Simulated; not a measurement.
**TaN: one candidate of a structure search**

The task: take a trial cell of TaN to zero force and stress.

Method: DFT PBE, scalar-relativistic, plane waves, PAW.

### 1 Starting point

It takes space group I4_1/amd (No. 141, tetragonal). Conventional cell: a = 4.672 Å, b = 4.672 Å, c = 4.023 Å, α = 90.00°, β = 90.00°, γ = 90.00°. Ta (site symmetry -4m2) is surrounded by 2 N at 2.01 Å. N (site symmetry -4m2) has 2 Ta at 2.01 Å in its first shell of neighbours.

Coordinates:

```
Ta N
1.0
    -2.33584    2.33584    2.01148
     2.33584   -2.33584    2.01148
     2.33584    2.33584   -2.01148
Ta N
2 2
Direct
  0.75000 0.25000 0.50000
  0.00000 0.00000 0.00000
  0.50000 0.50000 0.00000
  0.25000 0.75000 0.50000
```

Recipe of the guess: random cell by space group and Wyckoff sites (I4_1/amd, No. 141). The dimensions are guesses.

### 2 The guess as it stands, on a coarse mesh

input.yaml reads:

```yaml
crystal:
  lattice:
    - [-2.33583609, 2.33583609, 2.0114767]
    - [2.33583609, -2.33583609, 2.0114767]
    - [2.33583609, 2.33583609, -2.0114767]
  atoms:
    - { symbol: Ta, position: [0.75, 0.25, 0.5] }
    - { symbol: Ta, position: [0.0, 0.0, 0.0] }
    - { symbol: "N", position: [0.5, 0.5, 0.0] }
    - { symbol: "N", position: [0.25, 0.75, 0.5] }
basis:
  ecutwfc: 420
kpoints:
  mp_grid: { grid: [6, 6, 6] }
hamiltonian:
  xc: pbe
scf:
  occupations: { method: gaussian, width: 0.1 }
  lower_state_search: "off"
output:
  forces: true
  stress: true
  eigenvalues: true
```

The run is started by

```console
> dft run input.yaml --threads 1 --pin off --max-ram 2560MiB --backend cpu --events-out ev --progress --plain --runs-dir out
```

What it wrote (excerpt; [...] marks lines left out):

```text
Warning: RAYON_NUM_THREADS=1 ignored (pool sized by the plan → 1); use --threads N
[...]
Pseudopotentials: kind: paw
Pseudopotential: Ta, paw, valence charge 13, recommended cutoff 420 eV (normal), Ta.paw
Pseudopotential: N, paw, valence charge 5, recommended cutoff 420 eV (normal), N.paw
Functional definition: PBE
[...]
Crystal: 4 atoms, lattice volume = 43.900 Å³
Basis set: ecut = 420 eV, 855 PW (Γ), exchange–correlation on 54×54×54 points (8 copies of the dense FFT grid, shifted against one another)
Bands: 22, of which v1, the nominal top of the filled ones, is band 18 counted from 1 (17 counted from 0)
Symmetry: 16 space group operations
Space group: I41/amd (ITA 141), of the structure as read, at distance tolerance 3.5e-5 Å
[...]
SCF converged after 6 iterations
Free energy (F): -20628.065153 eV
[...]
E sigma→0 (E₀):  -20628.058542 eV
Entropy (-TS):   -0.013221 eV (-3.305 meV/atom)
Fermi energy:    19.053896 eV
[...]
--- Forces (eV/Å), atoms counted from 1 ---
  atom   1  Ta    -0.00000000    -0.00000000     0.00000000
  atom   2  Ta    -0.00000000    -0.00000000     0.00000000
  atom   3  N      0.00000000    -0.00000000     0.00000000
  atom   4  N     -0.00000000     0.00000000     0.00000000
[...]
--- Stress (GPa, compression-positive) ---
       62.925087       0.000000       0.000000
        0.000000      62.925087       0.000000
        0.000000       0.000000      30.221653
  P = ⅓ Tr σ = 52.0239 GPa (520.239 kbar)
--- Band table (eV; the first three rows and the last of 30) ---
[... band rows left out ...]
[...]
```

It took 1.4 s on 1 thread of AMD EPYC 7B13 (Zen 3), shared host; peak memory 0.37 GiB.

Read-out: pressure 52.0 GPa, largest force 0.00 eV/Å, gap on this mesh none (metal). A cheap, loose relaxation comes first.

### 3 Spin check on a coarse mesh

Edit input.yaml of step 2 so:

```diff
@@ -6,4 +6,4 @@
   atoms:
-    - { symbol: Ta, position: [0.75, 0.25, 0.5] }
-    - { symbol: Ta, position: [0.0, 0.0, 0.0] }
+    - { symbol: Ta, position: [0.75, 0.25, 0.5], spin: 1.0 }
+    - { symbol: Ta, position: [0.0, 0.0, 0.0], spin: 1.0 }
     - { symbol: "N", position: [0.5, 0.5, 0.0] }
@@ -23 +23,4 @@
   eigenvalues: true
+  populations: true
+magnetization:
+  spin_polarized: true
```

The run is started by

```console
> dft run input.yaml --threads 1 --pin off --max-ram 2560MiB --backend cpu --events-out ev --progress --plain --runs-dir out
```

What it wrote (excerpt; [...] marks lines left out):

```text
[...]
SCF converged after 15 iterations
Magnetization: -0.0000 μB (18.0000 up, 18.0000 down)
Absolute magnetization: 0.0000 μB (∫|ρ↑−ρ↓|, with the PAW one-centre terms)
Spin contamination: 0.0000 ħ² per cell (⟨S²⟩ above its minimum at these occupations)
[...]
        0.000000      62.925034       0.000000
        0.000000       0.000000      30.222043
  P = ⅓ Tr σ = 52.0240 GPa (520.240 kbar)
--- Band table (eV; the first three rows and the last of 60) ---
[... band rows left out ...]
[...]
--- Löwdin populations: 4 sites ---
  site symbol       q [e]    m [muB]
     0     Ta     12.3382    -0.0000
     1     Ta     12.3382    -0.0000
     2      N      5.5929    -0.0000
     3      N      5.5929    -0.0000
  spilling = 0.003828 (of n_electrons = 36.000000)
```

Run time: 4.8 s. Hardware: 1 thread of AMD EPYC 7B13 (Zen 3), shared host; peak memory 0.4 GiB.

Site by site:

```tsv
atom	Löwdin electrons
Ta1	12.34
Ta2	12.34
N3	5.59
N4	5.59
```

The same cell is solved with trial moments on Ta. The largest site moment that stays is 0.00 μB and the cell's total 0.00 μB. The workflow keeps spin only above 0.25 μB on a site, so the next run goes without spin.

### 4 A loose first relaxation

Edit input.yaml of step 3 so:

```diff
@@ -6,4 +6,4 @@
   atoms:
-    - { symbol: Ta, position: [0.75, 0.25, 0.5], spin: 1.0 }
-    - { symbol: Ta, position: [0.0, 0.0, 0.0], spin: 1.0 }
+    - { symbol: Ta, position: [0.75, 0.25, 0.5] }
+    - { symbol: Ta, position: [0.0, 0.0, 0.0] }
     - { symbol: "N", position: [0.5, 0.5, 0.0] }
@@ -23,4 +23,6 @@
   eigenvalues: true
-  populations: true
-magnetization:
-  spin_polarized: true
+relax:
+  adjacent_minimum: "off"
+  f_tol: 0.04
+  max_steps: 70
+  cell: { stress_tol: 0.4 }
```

The run is started by

```console
> dft run input.yaml --threads 1 --pin off --max-ram 2560MiB --backend cpu --events-out ev --progress --plain --runs-dir out
```

What it wrote:

```text
Warning: RAYON_NUM_THREADS=1 ignored (pool sized by the plan → 1); use --threads N
Engine: dft, x86_64-unknown-linux-gnu
[... 4 set-up lines as earlier in the session ...]
  parameter kappa = 0.804
  parameter beta = 0.06672455060314922
  exchange = pbe_x(kappa = kappa, mu = beta*pi^2/3)
  correlation = pbe_c(beta = beta)
Crystal: 4 atoms, lattice volume = 43.900 Å³
Basis set: ecut = 420 eV, 855 PW (Γ), exchange–correlation on 54×54×54 points (8 copies of the dense FFT grid, shifted against one another)
Bands: 22, of which v1, the nominal top of the filled ones, is band 18 counted from 1 (17 counted from 0)
[... 2 set-up lines as earlier in the session ...]
k-points: 30 of 216
Non-local potential: Ta, projectors of the file, l = 0: 3, l = 1: 2, l = 2: 2, l = 3: 1
Non-local potential: N, projectors of the file, l = 0: 2, l = 1: 2, l = 2: 1
PAW form: soft (Blöchl's): semilocal exchange-correlation on the pseudo side does not see the compensation charge
PAW one-centre angular grid: Ta, 590 points (default); XC on 64 Gauss nodes
PAW one-centre angular grid: N, 110 points (default); XC on 64 Gauss nodes
Initial density: superposition of atomic densities (neutral atoms: chi_scale 0, normalization atom), corrected by the library's trained network
Initial wavefunctions: pseudopotential atomic-orbital guess
Functional: x = pbe(κ = 0.804, μ = 0.2195149727645171), c = pbe(β = 0.06672455060314922)
SCF iter   1: F=—  HF=-20628.086865 eV  |F-HF|=—  |Δ(HF+E_count)|=         —  Δρ=1.98e-2  dr2=1.47e-1  ethr=1.77e-3  ⟨swp⟩=5.2  Hψ=2989  notcnv=0
preconditioner: auto → Kerker (q_TF=auto, 2.640 Å⁻¹)  [metal: Δε(μ)=0.018 eV  Ē_g=7.606 eV  σ=0.100 eV  W_gap=0.10  n_scr=12 (ndim 8)  ℏωp=25.1 eV  f_vac=0.000  D(μ)=2.81/eV (n_scr^D=34)]
SCF iter   2: F=—  HF=-20628.068978 eV  |F-HF|=—  |Δ(HF+E_count)|=   1.79e-2  Δρ=9.45e-3  dr2=3.06e-2  ethr=4.08e-4  ⟨swp⟩=1.2  Hψ=908  notcnv=0
SCF iter   3: F=—  HF=-20628.065159 eV  |F-HF|=—  |Δ(HF+E_count)|=   3.82e-3  Δρ=1.32e-3  dr2=2.88e-4  ethr=8.50e-5  ⟨swp⟩=2.1  Hψ=837  notcnv=0
SCF iter   4: F=—  HF=-20628.065153 eV  |F-HF|=—  |Δ(HF+E_count)|=   6.51e-6  Δρ=1.25e-4  dr2=5.33e-6  ethr=8.00e-7  ⟨swp⟩=2.2  Hψ=920  notcnv=0
SCF iter   5: F=—  HF=-20628.065153 eV  |F-HF|=—  |Δ(HF+E_count)|=   8.19e-8  Δρ=3.09e-5  dr2=2.70e-7  ethr=1.48e-8  ⟨swp⟩=2.3  Hψ=1006  notcnv=0
SCF iter   6: F=-20628.065153 eV  HF=-20628.065153 eV  |F-HF|=1.86e-9  |Δ(HF+E_count)|=   6.08e-8  Δρ=5.19e-6  dr2=5.98e-9  ethr=2.78e-10  ⟨swp⟩=5.5  Hψ=2597  notcnv=0
SCF 1 converged in 6 iterations: F = -20628.065153 eV  dr2 = 5.98e-9
relax step   1: F+E_penalty+E_count = -20628.06515283 eV  Δ(F+E_penalty+E_count) = +0.000e0 eV  max|allowed force component| = 5.204e-18 eV/Å  Δτ_max = 0.0000 Å  P = +52.024 GPa  Ω = 43.900 Å³  (6 SCF iters, dr2 threshold 1.00e-7 eV, accepted)
Crystal: 4 atoms, lattice volume = 48.871 Å³
Basis set: ecut = 420 eV, 979 PW (Γ), exchange–correlation on 54×54×54 points (8 copies of the dense FFT grid, shifted against one another)
Initial density: handed on by an earlier stage of this run
Initial wavefunctions: those handed on with the density
iter 1 solved again at ethr=1.79e-4 eV; its pass at ethr=3.10e-3 eV (dr2=6.46e-2 eV) is discarded
SCF iter   1: F=—  HF=-20629.394098 eV  |F-HF|=—  |Δ(HF+E_count)|=         —  Δρ=9.24e-3  dr2=6.40e-2  ethr=1.79e-4  ⟨swp⟩=1.0  Hψ=4376  notcnv=0
preconditioner: auto → Kerker (q_TF=auto, 2.593 Å⁻¹)  [metal: Δε(μ)=0.037 eV  Ē_g=7.211 eV  σ=0.100 eV  W_gap=0.20  n_scr=16 (ndim 8)  ℏωp=23.8 eV  f_vac=0.000  D(μ)=3.93/eV (n_scr^D=46)]
SCF iter   2: F=—  HF=-20629.385129 eV  |F-HF|=—  |Δ(HF+E_count)|=   8.97e-3  Δρ=5.62e-3  dr2=2.34e-2  ethr=1.78e-4  ⟨swp⟩=1.0  Hψ=660  notcnv=0
SCF iter   3: F=—  HF=-20629.378839 eV  |F-HF|=—  |Δ(HF+E_count)|=   6.29e-3  Δρ=9.81e-4  dr2=4.34e-4  ethr=6.51e-5  ⟨swp⟩=2.5  Hψ=932  notcnv=0
SCF iter   4: F=—  HF=-20629.378865 eV  |F-HF|=—  |Δ(HF+E_count)|=   2.58e-5  Δρ=1.95e-4  dr2=1.52e-5  ethr=1.20e-6  ⟨swp⟩=2.1  Hψ=886  notcnv=0
SCF iter   5: F=—  HF=-20629.378865 eV  |F-HF|=—  |Δ(HF+E_count)|=   1.88e-7  Δρ=3.43e-5  dr2=2.76e-7  ethr=4.22e-8  ⟨swp⟩=2.2  Hψ=935  notcnv=0
SCF iter   6: F=-20629.378865 eV  HF=-20629.378865 eV  |F-HF|=2.95e-9  |Δ(HF+E_count)|=   2.58e-7  Δρ=5.35e-6  dr2=9.38e-9  ethr=7.66e-10  ⟨swp⟩=2.4  Hψ=2504  notcnv=0
SCF 2 converged in 6 iterations: F = -20629.378865 eV  dr2 = 9.38e-9
relax step   2: F+E_penalty+E_count = -20629.37886528 eV  Δ(F+E_penalty+E_count) = -1.314e0 eV  max|allowed force component| = 1.388e-17 eV/Å  Δτ_max = 0.0000 Å  P = +20.794 GPa  Ω = 48.871 Å³  energy of the carried Pulay correction = -1.283e-2 eV  (6 SCF iters, dr2 threshold 4.00e-7 eV, accepted)
Crystal: 4 atoms, lattice volume = 53.397 Å³
Basis set: ecut = 420 eV, 1007 PW (Γ), exchange–correlation on 54×54×54 points (8 copies of the dense FFT grid, shifted against one another)
iter 1 solved again at ethr=3.34e-4 eV; its pass at ethr=3.10e-3 eV (dr2=1.20e-1 eV) is discarded
SCF iter   1: F=—  HF=-20630.015126 eV  |F-HF|=—  |Δ(HF+E_count)|=         —  Δρ=1.13e-2  dr2=1.20e-1  ethr=3.34e-4  ⟨swp⟩=1.0  Hψ=4458  notcnv=0
preconditioner: auto → Kerker (q_TF=auto, 2.555 Å⁻¹)  [metal: Δε(μ)=0.017 eV  Ē_g=7.012 eV  σ=0.100 eV  W_gap=0.10  n_scr=16 (ndim 8)  ℏωp=22.7 eV  f_vac=0.000  D(μ)=4.10/eV (n_scr^D=46)]
SCF iter   2: F=—  HF=-20629.999881 eV  |F-HF|=—  |Δ(HF+E_count)|=   1.52e-2  Δρ=5.75e-3  dr2=3.17e-2  ethr=3.33e-4  ⟨swp⟩=1.1  Hψ=664  notcnv=0
SCF iter   3: F=—  HF=-20629.992725 eV  |F-HF|=—  |Δ(HF+E_count)|=   7.16e-3  Δρ=1.17e-3  dr2=1.06e-3  ethr=8.81e-5  ⟨swp⟩=2.2  Hψ=845  notcnv=0
SCF iter   4: F=—  HF=-20629.992546 eV  |F-HF|=—  |Δ(HF+E_count)|=   1.79e-4  Δρ=2.88e-4  dr2=3.78e-5  ethr=2.95e-6  ⟨swp⟩=2.1  Hψ=870  notcnv=0
SCF iter   5: F=—  HF=-20629.992559 eV  |F-HF|=—  |Δ(HF+E_count)|=   1.33e-5  Δρ=4.35e-5  dr2=6.02e-7  ethr=1.05e-7  ⟨swp⟩=2.0  Hψ=888  notcnv=0
SCF iter   6: F=-20629.992560 eV  HF=-20629.992560 eV  |F-HF|=7.81e-9  |Δ(HF+E_count)|=   4.99e-7  Δρ=5.42e-6  dr2=6.64e-9  ethr=1.11e-9  ⟨swp⟩=5.1  Hψ=2759  notcnv=0
SCF 3 converged in 6 iterations: F = -20629.992560 eV  dr2 = 6.64e-9
relax step   3: F+E_penalty+E_count = -20629.99255965 eV  Δ(F+E_penalty+E_count) = -6.137e-1 eV  max|allowed force component| = 6.288e-18 eV/Å  Δτ_max = 0.0000 Å  P = +5.246 GPa  Ω = 53.397 Å³  energy of the carried Pulay correction = -2.320e-2 eV  (6 SCF iters, dr2 threshold 4.00e-7 eV, accepted)
[... 12 lines left out ...]
relax step   4: F+E_penalty+E_count = -20630.15788795 eV  Δ(F+E_penalty+E_count) = -1.653e-1 eV  max|allowed force component| = 5.638e-18 eV/Å  Δτ_max = 0.0000 Å  P = -0.080 GPa  Ω = 56.376 Å³  energy of the carried Pulay correction = -2.941e-2 eV  (6 SCF iters, dr2 threshold 4.00e-7 eV, accepted)
[... 11 lines left out ...]
relax step   5: F+E_penalty+E_count = -20630.16943062 eV  Δ(F+E_penalty+E_count) = -1.154e-2 eV  max|allowed force component| = 5.204e-18 eV/Å  Δτ_max = 0.0000 Å  P = +0.368 GPa  Ω = 57.045 Å³  energy of the carried Pulay correction = -3.069e-2 eV  (6 SCF iters, dr2 threshold 4.00e-7 eV, accepted)
[... 12 lines left out ...]
relax step   6: F+E_penalty+E_count = -20630.16935767 eV  Δ(F+E_penalty+E_count) = +7.295e-5 eV  max|allowed force component| = 3.469e-18 eV/Å  Δτ_max = 0.0000 Å  P = -0.019 GPa  Ω = 57.132 Å³  energy of the carried Pulay correction = -3.088e-2 eV  (6 SCF iters, dr2 threshold 4.00e-7 eV, accepted)
[... 11 lines left out ...]
relax step   7: F+E_penalty+E_count = -20630.31257218 eV  Δ(F+E_penalty+E_count) = -1.432e-1 eV  max|allowed force component| = 6.072e-18 eV/Å  Δτ_max = 0.0000 Å  P = +2.492 GPa  Ω = 57.132 Å³  stress off target by 3.25e0 GPa  SCF on the basis re-selected at this cell (its energy is not comparable with the rows above)  (6 SCF iters)
[... 13 lines left out ...]
relax step   8: F+E_penalty+E_count = -20630.32556158 eV  Δ(F+E_penalty+E_count) = -1.299e-2 eV  max|allowed force component| = 3.903e-18 eV/Å  Δτ_max = 0.0000 Å  P = +0.433 GPa  Ω = 58.459 Å³  energy of the carried Pulay correction = -3.010e-3 eV  (6 SCF iters, dr2 threshold 4.00e-7 eV, accepted)
[... 13 lines left out ...]
relax step   9: F+E_penalty+E_count = -20630.32536598 eV  Δ(F+E_penalty+E_count) = +1.956e-4 eV  max|allowed force component| = 1.388e-17 eV/Å  Δτ_max = 0.0000 Å  P = -0.015 GPa  Ω = 58.781 Å³  energy of the carried Pulay correction = -3.818e-3 eV  (6 SCF iters, dr2 threshold 4.00e-7 eV, accepted)
iter 1 solved again at ethr=2.71e-8 eV; its pass at ethr=3.10e-3 eV (dr2=9.75e-6 eV) is discarded
SCF iter   1: F=—  HF=-20630.329174 eV  |F-HF|=—  |Δ(HF+E_count)|=         —  Δρ=2.95e-4  dr2=3.44e-6  ethr=2.71e-8  ⟨swp⟩=3.4  Hψ=4744  notcnv=0
preconditioner: auto → Kerker (q_TF=auto, 2.514 Å⁻¹)  [metal: Δε(μ)=0.024 eV  Ē_g=6.783 eV  σ=0.100 eV  W_gap=0.13  n_scr=16 (ndim 8)  ℏωp=21.7 eV  f_vac=0.000  D(μ)=3.31/eV (n_scr^D=34)]
SCF iter   2: F=—  HF=-20630.329320 eV  |F-HF|=—  |Δ(HF+E_count)|=   1.46e-4  Δρ=1.49e-4  dr2=6.13e-7  ethr=9.55e-9  ⟨swp⟩=2.1  Hψ=860  notcnv=0
SCF iter   3: F=—  HF=-20630.329372 eV  |F-HF|=—  |Δ(HF+E_count)|=   5.15e-5  Δρ=1.57e-5  dr2=1.49e-8  ethr=1.70e-9  ⟨swp⟩=2.0  Hψ=929  notcnv=0
iter 4 did not close the SCF: its close was put off for the readings that it lacked (scf_convergence_deferred on its scf_iter line)
SCF iter   4: F=-20630.329372 eV  HF=-20630.329372 eV  |F-HF|=6.08e-10  |Δ(HF+E_count)|=   4.57e-7  Δρ=8.53e-7  dr2=2.30e-10  ethr=4.13e-11  ⟨swp⟩=2.0  Hψ=934  notcnv=0
iter 5 did not close the SCF: its close was put off for the readings that it lacked (scf_convergence_deferred on its scf_iter line)
SCF iter   5: F=-20630.329372 eV  HF=-20630.329372 eV  |F-HF|=3.64e-12  |Δ(HF+E_count)|=  6.44e-10  Δρ=1.58e-7  dr2=1.49e-11  ethr=1.00e-12  ⟨swp⟩=2.1  Hψ=902  notcnv=0
SCF iter   6: F=-20630.329372 eV  HF=-20630.329372 eV  |F-HF|=0.00e0  |Δ(HF+E_count)|=  7.28e-12  Δρ=3.60e-8  dr2=8.34e-13  ethr=1.00e-12  ⟨swp⟩=1.7  Hψ=1535  notcnv=0
SCF 10 converged in 6 iterations: F = -20630.329372 eV  dr2 = 8.34e-13
relax step  10: F+E_penalty+E_count = -20630.32937197 eV  Δ(F+E_penalty+E_count) = -4.006e-3 eV  max|allowed force component| = 1.388e-17 eV/Å  Δτ_max = 0.0000 Å  P = +0.001 GPa  Ω = 58.781 Å³  stress off target by 8.37e-2 GPa  SCF on the basis re-selected at this cell (its energy is not comparable with the rows above)  (6 SCF iters)
basis re-selected at this cell: Δ(F+E_penalty+E_count) = -4.006e-3 eV, ΔP = +0.016 GPa vs the last step (what re-selecting the basis moved, of the pressure what is left beyond the Pulay correction that the steps carried, after the strain that the cell walked since its last selection, with what the two solves' SCF thresholds leave and, on support functions, any second-order correction that the steps lacked; it is no measure of the basis error at this ecutwfc). This SCF's stress stands 8.37e-2 GPa from its target on what of the cell is left free (relax.cell.stress_tol is 4.00e-1 GPa) and its largest allowed force component is 1.39e-17 eV/Å (relax.f_tol is 4.00e-2 eV/Å): within both
SCF converged after 6 iterations
Free energy (F): -20630.329372 eV
Harris-Foulkes:  -20630.329372 eV  (|F-HF|=0.00e0)
Internal energy: -20630.312812 eV  (E = F + TS)
E sigma→0 (E₀):  -20630.321092 eV
Entropy (-TS):   -0.016560 eV (-4.140 meV/atom)
Fermi energy:    13.360554 eV
--- Per-component energies (eV) ---
  E_band       = -309.239761
  E_kinetic    = 981.928012
  E_local      = -1788.018789  (includes V_loc(G=0)·N_el)
  E_nonlocal   = 122.465014
  E_hartree    = 595.661557
  E_xc         = -552.532524
  E_vxc        = -554.666448  (∫ρ·V_xc dr)
  E_paw        = -17046.410317  (= ΣΔE_a)
  E_vpaw       = -262.271088  (= ΣTr[D̂ρ^β])
  E_aug_tail   = 0.000400  (compensation charges beyond the density's cutoff)
  E_ewald      = -2943.406166
  E_smearing   = -0.016560  (= −TS)
  E_closure    = 0.000000  (closes the sum)
  Σ components = -20630.329372   (vs F -20630.329372, Δ=0.00e0)
--- Forces (eV/Å), atoms counted from 1 ---
  atom   1  Ta     0.00000000     0.00000000    -0.00000000
  atom   2  Ta     0.00000000     0.00000000     0.00000000
  atom   3  N      0.00000000     0.00000000    -0.00000000
  atom   4  N      0.00000000     0.00000000     0.00000000
  max |Σ_I F_I| component: 1.04e-17 eV/Å
--- Stress (GPa, compression-positive) ---
        0.043128       0.000000       0.000000
        0.000000       0.043128       0.000000
        0.000000       0.000000      -0.083749
  P = ⅓ Tr σ = 0.0008 GPa (0.008 kbar)
--- Band table (eV; the first three rows and the last of 30) ---
  k-point 0: bands = ["-54.6437", "-54.5548", "-21.4275", "-21.4275", "-21.1963", "-21.1454", "-20.8807", "-20.8807", "-1.9512", "-0.4569", "10.0823", "10.0863", "10.0863", "10.6445", "11.0255", "11.5947", "11.5947", "11.8891", "12.9443", "13.9548", "13.9548", "15.3209"]
  k-point 1: bands = ["-54.6378", "-54.5608", "-21.4192", "-21.3949", "-21.2197", "-21.1211", "-20.9218", "-20.8912", "-1.8335", "-0.5462", "9.5550", "9.6594", "10.1309", "10.8835", "11.4663", "11.6010", "11.9698", "12.6587", "13.5452", "13.6074", "13.7190", "14.8470"]
  k-point 2: bands = ["-54.6215", "-54.5770", "-21.3908", "-21.3032", "-21.2763", "-21.0601", "-21.0305", "-20.9266", "-1.5286", "-0.7936", "9.1852", "9.4409", "10.2223", "10.5526", "11.6285", "12.1161", "12.6768", "13.3419", "13.3878", "13.7480", "14.1259", "14.4251"]
  k-point 29: bands = ["-54.5990", "-54.5990", "-21.5137", "-21.5137", "-21.1758", "-21.1758", "-20.8122", "-20.8122", "-1.1173", "-1.1173", "8.8599", "8.8599", "10.9977", "10.9977", "12.4615", "12.4615", "12.8435", "12.8435", "14.3215", "14.3215", "14.9332", "14.9332"]
--- Relaxed structure (8 steps of the walk, 8 accepted, 2 SCFs on fresh bases) ---
  F+E_penalty+E_count = -20630.32937197 eV   max|allowed force component| = 1.388e-17 eV/Å   (the final SCF, on the basis selected at the relaxed cell)
  cell:  # Å, volume = 58.7810 Å³
    - [-2.7106921110606463, 2.710692111060647, 1.999938215833663]
    - [2.7106921110606463, -2.710692111060647, 1.999938215833663]
    - [2.7106921110606463, 2.710692111060647, -1.999938215833663]
  atoms:
    - { symbol: Ta, position: [0.75, 0.25, 0.5] }
    - { symbol: Ta, position: [5.11295405336187e-35, -2.7686444901550852e-34, -2.2573490848188982e-34] }
    - { symbol: N, position: [0.5, 0.5, 2.291860794803814e-34] }
    - { symbol: N, position: [0.25, 0.75, 0.5] }
```

Run time: 15 s. Hardware: 1 thread of AMD EPYC 7B13 (Zen 3), shared host; peak memory 0.42 GiB.

Step by step:

```
step  energy from step 1 (eV/cell)  largest force component (eV/Å)  pressure (GPa)  volume (Å³)
   1                        0.0000                          0.0000           52.02        43.90
   2                       -1.3137                          0.0000           20.79        48.87
   3                       -1.9274                          0.0000            5.25        53.40
   4                       -2.0927                          0.0000           -0.08        56.38
   5                       -2.1043                          0.0000            0.37        57.05
   6                       -2.1042                          0.0000           -0.02        57.13
   7                       -2.2474                          0.0000            2.49        57.13
   8                       -2.2604                          0.0000            0.43        58.46
   9                       -2.2602                          0.0000           -0.02        58.78
  10                       -2.2642                          0.0000            0.00        58.78
```

Step 1 is the start. Steps 7, 10 each repeat the geometry before them on a plane-wave basis chosen anew, so the energy can jump there without any move.

Lengths and angles in the start's conventional setting:

|  | before | after | change |
| --- | --- | --- | --- |
| a (Å) | 4.672 | 5.421 | +16.0 % |
| b (Å) | 4.672 | 5.421 | +16.0 % |
| c (Å) | 4.023 | 4.000 | -0.6 % |
| volume (Å³/atom) | 10.97 | 14.70 | +33.9 % |
| shortest distance (Å) | 2.011 | 2.000 | -0.6 % |
| space group (0.01 Å) | I4_1/amd | I4_1/amd | same |

Forces and stress were held to the start's 16 operations: a distortion of lower symmetry was not tested.

(Continued in part 2 of 2.)
